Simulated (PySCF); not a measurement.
**One shape, several levels: C6H7N (1-cyclopentenecarbonitrile)**

Aim: a comparison of 6 runs (B3LYP/6-31G*, BHLYP/6-31G*, BLYP/6-31G*, M06-L/6-31G*, SVWN5/6-31G*, r2SCAN/6-31G*) of C6H7N (1-cyclopentenecarbonitrile). Input form: a Python script.

The calculation is run with PySCF 2.14.0.

## 1. The structure to begin with

C6H7N: 14 atoms, total charge 0, spin state singlet. As SMILES, `N#CC1=CCCC1`. The coordinates come from a PBE0-D4/def2-TZVP relaxation. This is one conformer, not always the lowest.

Bond lengths: N1–C2 1.153 Å, C2–C3 1.418 Å, C3–C4 1.335 Å, C4–C5 1.494 Å, C5–C6 1.537 Å, C3–C7 1.508 Å, C6–C7 1.536 Å, C4–H8 1.083 Å, C5–H9 1.093 Å, C5–H10 1.098 Å, C6–H11 1.092 Å, C6–H12 1.090 Å, C7–H13 1.092 Å, C7–H14 1.096 Å. Some angles: N1–C2–C3 178.2°, C2–C3–C4 125.2°, C2–C3–C7 122.7°, C4–C3–C7 112.1°, C3–C4–C5 111.5°, C4–C5–C6 103.3°, C5–C6–C7 105.7°, C3–C7–C6 102.4°, C3–C4–H8 124.4°, C5–C4–H8 124.0°.

## 2. The energy at B3LYP/6-31G(d) (spherical functions) (run 1)

job.py reads:

```python
from pyscf import gto, dft

mol = gto.M(
    atom='''
N       -2.784540      -1.158910       1.980690
C       -1.876520      -0.851440       1.340520
C       -0.769580      -0.430920       0.559820
C        0.062540      -1.243800      -0.095510
C        1.155860      -0.480100      -0.769560
C        0.660610       0.974080      -0.709850
C       -0.364610       1.016320       0.432900
H       -0.016590      -2.323870      -0.104290
H        1.343980      -0.824430      -1.789770
H        2.095820      -0.620230      -0.219900
H        0.160840       1.220660      -1.649340
H        1.470280       1.691410      -0.573410
H       -1.212850       1.670460       0.221800
H        0.074790       1.360770       1.375890
''',
    basis='6-31g*',
    verbose=4,
    spin=0,
    charge=0,
    max_memory=1860,
)

mf = dft.RKS(mol)
mf.xc = 'b3lyp'
mf.conv_tol = 1e-10
mf.grids.level = 5
mf.kernel()
if not mf.converged:
    mf = mf.newton().run(mf.mo_coeff, mf.mo_occ)

etot = mf.e_tot
print('E(%s) = %.9f' % ('B3LYP', etot))
```

Command:

```bash
OMP_NUM_THREADS=1 python job.py
```

The log of the run:

```text
PySCF version 2.14.0

[... 84 lines left out ...]
converged SCF energy = -287.567342955762
E(B3LYP) = -287.567342956
```

Run time: 38 s. Hardware: 1 thread of Intel Xeon at 2.70GHz, shared host; peak memory 0.61 GiB.

## 3. The energy at BHLYP/6-31G(d) (spherical functions) (run 2)

start.xyz reads:

```xyz
14

N     -2.784540    -1.158910     1.980690
C     -1.876520    -0.851440     1.340520
C     -0.769580    -0.430920     0.559820
C      0.062540    -1.243800    -0.095510
C      1.155860    -0.480100    -0.769560
C      0.660610     0.974080    -0.709850
C     -0.364610     1.016320     0.432900
H     -0.016590    -2.323870    -0.104290
H      1.343980    -0.824430    -1.789770
H      2.095820    -0.620230    -0.219900
H      0.160840     1.220660    -1.649340
H      1.470280     1.691410    -0.573410
H     -1.212850     1.670460     0.221800
H      0.074790     1.360770     1.375890
```

input.py reads:

```python
from pyscf import gto, dft

mol = gto.Mole()
mol.atom = 'start.xyz'
mol.max_memory = 1860
mol.charge = 0
mol.verbose = 3
mol.basis = '6-31g*'
mol.build()

calc0 = dft.RKS(mol)
calc0.xc = 'bhandhlyp'
calc0.conv_tol = 1e-10
calc0.grids.level = 5
calc0.kernel()
if not calc0.converged:
    calc0 = calc0.newton().run(calc0.mo_coeff, calc0.mo_occ)

e_final = calc0.e_tot
print('Final energy', e_final)
```

Command:

```bash
OMP_NUM_THREADS=1 python input.py
```

The log of the run:

```text
converged SCF energy = -287.391356842137
Final energy -287.3913568421371
```

It took 37 s on 1 thread of Intel Xeon at 2.70GHz, shared host; peak memory 0.62 GiB.

Runs 3 to 4 aren't shown in full; the table further down has their settings and results.

## 4. A single-point energy at SVWN5/6-31G(d) (spherical functions) (run 5)

start.xyz is that of step 3.

calc.py reads:

```python
from pyscf import gto, dft

mol = gto.M(
    atom='start.xyz',
    basis='6-31g*',
    verbose=4,
    max_memory=1860,
    spin=0,
)

mf = dft.RKS(mol)
mf.xc = 'svwn'
mf.conv_tol = 1e-10
mf.grids.level = 5
mf.kernel()
if not mf.converged:
    mf = mf.newton().run(mf.mo_coeff, mf.mo_occ)

energy = mf.e_tot
print('Final energy', energy)
```

Command:

```bash
OMP_NUM_THREADS=1 python calc.py
```

The log of the run:

```text
PySCF version 2.14.0

[... 88 lines left out ...]
converged SCF energy = -284.948942601062
Final energy -284.948942601062
```

Run time: 24 s. Hardware: 1 thread of Intel Xeon at 2.70GHz, shared host; peak memory 0.43 GiB.

## 5. A single-point energy at r2SCAN/6-31G(d) (spherical functions) (run 6)

calc.py reads:

```python
from pyscf import gto, dft

mol = gto.M(
    atom='''
N     -2.784540    -1.158910     1.980690
C     -1.876520    -0.851440     1.340520
C     -0.769580    -0.430920     0.559820
C      0.062540    -1.243800    -0.095510
C      1.155860    -0.480100    -0.769560
C      0.660610     0.974080    -0.709850
C     -0.364610     1.016320     0.432900
H     -0.016590    -2.323870    -0.104290
H      1.343980    -0.824430    -1.789770
H      2.095820    -0.620230    -0.219900
H      0.160840     1.220660    -1.649340
H      1.470280     1.691410    -0.573410
H     -1.212850     1.670460     0.221800
H      0.074790     1.360770     1.375890
''',
    charge=0,
    verbose=3,
    basis='6-31g*',
    max_memory=1860,
)

calc0 = dft.RKS(mol, xc='r2scan')
calc0.grids.level = 5
calc0.conv_tol = 1e-10
calc0.kernel()
if not calc0.converged:
    calc0 = calc0.newton().run(calc0.mo_coeff, calc0.mo_occ)

e_tot = calc0.e_tot
print('E(%s) = %.9f' % ('R2SCAN', e_tot))
```

Command:

```bash
OMP_NUM_THREADS=1 python calc.py
```

The log of the run:

```text
converged SCF energy = -287.39040150235
E(R2SCAN) = -287.390401502
```

Run time: 63 s. Hardware: 1 thread of Intel Xeon at 2.70GHz, shared host; peak memory 0.67 GiB.

## 6. Overview of the runs

```csv
run,level,energy (Eh),dipole moment (D),HOMO energy (eV),LUMO energy (eV),wall time
1,B3LYP/6-31G* (spherical functions),-287.567343,4.50,-7.06,-1.00,38 s
2,BHLYP/6-31G* (spherical functions),-287.391357,4.63,-8.28,0.30,37 s
3,BLYP/6-31G* (spherical functions),-287.430865,4.41,-5.97,-1.56,37 s
4,M06-L/6-31G* (spherical functions),-287.530095,4.60,-6.42,-1.66,68 s
5,SVWN5/6-31G* (spherical functions),-284.948943,4.56,-6.28,-1.95,24 s
6,r2SCAN/6-31G* (spherical functions),-287.390402,4.63,-6.43,-1.70,63 s
```

## 7. Results

| quantity | value |
| --- | --- |
| run 6: total energy | -287.39040 Eh |
| run 6: dipole moment | 4.63 D |
| run 6: HOMO energy | -6.43 eV |
| run 6: LUMO energy | -1.70 eV |
| run 6: HOMO–LUMO gap | 4.73 eV |

In words: The dipole moment (its size) runs from 4.41 D (BLYP/6-31G*) to 4.63 D (r2SCAN/6-31G*). The HOMO–LUMO gap runs from 4.33 eV (SVWN5/6-31G*) to 8.58 eV (BHLYP/6-31G*). Totals of different functionals can't be ranked against each other. All runs together took 4.4 min, the longest 68 s.
